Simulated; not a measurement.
# Sn3GeTe4: what a guessed cell relaxes into, part 3 of 3

Where does this trial cell of Sn3GeTe4 go when cell and atoms are let free?

DFT PBE, scalar-relativistic, plane waves, PAW. The steps go on from the part before.

### 4 Changed: mp_grid.grid [5, 5, 5]

Contents of input.yaml:

```yaml
crystal:
  lattice:
    - [6.3202446569, 0.0, 0.0]
    - [0.0, 6.3202446569, 0.0]
    - [0.0, 0.0, 6.3202446569]
  atoms:
    - { symbol: Sn, position: [0.5, 0.0, 0.5] }
    - { symbol: Sn, position: [0.0, 0.5, 0.5] }
    - { symbol: Sn, position: [0.5, 0.5, 0.0] }
    - { symbol: Ge, position: [0.0, 0.0, 0.0] }
    - { symbol: Te, position: [0.5, 0.5, 0.5] }
    - { symbol: Te, position: [0.0, 0.5, 0.0] }
    - { symbol: Te, position: [0.5, 0.0, 0.0] }
    - { symbol: Te, position: [0.0, 0.0, 0.5] }
basis:
  ecutwfc: 420
kpoints:
  mp_grid: { grid: [5, 5, 5] }
hamiltonian:
  xc: pbe
scf:
  occupations: { method: gaussian, width: 0.01 }
output:
  forces: true
  eigenvalues: true
  stress: true
```

Started as:

```sh
$ dft run input.yaml --threads 1 --pin off --max-ram 2560MiB --backend cpu --events-out ev --progress --plain --runs-dir out
```

The log of the run, cut to the lines that bear on the results:

```text
Warning: RAYON_NUM_THREADS=1 ignored (pool sized by the plan → 1); use --threads N
[...]
Pseudopotentials: kind: paw
Pseudopotential: Sn, paw, valence charge 14, recommended cutoff 420 eV (normal), Sn.paw
Pseudopotential: Ge, paw, valence charge 14, recommended cutoff 420 eV (normal), Ge.paw
Pseudopotential: Te, paw, valence charge 16, recommended cutoff 420 eV (normal), Te.paw
Functional definition: PBE
[...]
Crystal: 8 atoms, lattice volume = 252.465 Å³
[...]
  atom   5  Te     0.00000000    -0.00000000     0.00000000
  atom   6  Te     0.00000000     0.00000000     0.00000000
  atom   7  Te    -0.00000000    -0.00000000     0.00000000
  atom   8  Te     0.00000000    -0.00000000     0.00000000
[...]
--- Stress (GPa, compression-positive) ---
        0.018216       0.000000       0.000000
        0.000000       0.018216       0.000000
        0.000000       0.000000       0.018216
  P = ⅓ Tr σ = 0.0182 GPa (0.182 kbar)
--- Band table (eV; the first three rows and the last of 10) ---
[...]
```

It took 21 s on 1 thread of Intel Xeon at 2.50GHz (Skylake/Cascade Lake), shared host; peak memory 0.57 GiB.

| run | ending | energy change | pressure (GPa) | gap (eV) | force (eV/Å) | cycles | time |
| --- | --- | --- | --- | --- | --- | --- | --- |
| step 3 | converged | 0 | 0.0 | 0.19 | 0.00 | - | 3.8 min |
| variant | converged | +1.7 meV/atom | 0.0 | 0.68 | 0.00 | 7 | 21 s |

Changing the k-point mesh moves the energy by +1.7 meV/atom, and the gap on the mesh goes from 0.19 to 0.68 eV. Sampling errors of the energy have no fixed sign. A gap read on a mesh depends on which points the mesh holds, and a coarse mesh shifts the density too.

### 5 Summary of results

The summary covers parts 1 to 3. Changes of volume or cell count from the first structure of part 1.

| quantity | value |
| --- | --- |
| symmetry at the end (tolerance 0.02 Å) | space group Pm-3m (No. 221) |
| conventional cell | a = 6.320 Å, b = 6.320 Å, c = 6.320 Å, α = 90.00°, β = 90.00°, γ = 90.00° |
| volume | 31.56 Å³/atom |
| energy over the elements, grey Sn | -0.21 eV/atom |
| gap on the mesh | 0.19 eV |

What this shows: The space group Pm-3m (No. 221) is kept, and the volume per atom grows by 4.4 % from the first guess. A negative formation energy is needed for stability but isn't enough; other structures and compounds were not set against it here. No finished test with a distortion of lower symmetry is shown, so the end may be a saddle point. Spin-orbit coupling is left out, which matters for the bands of Te.
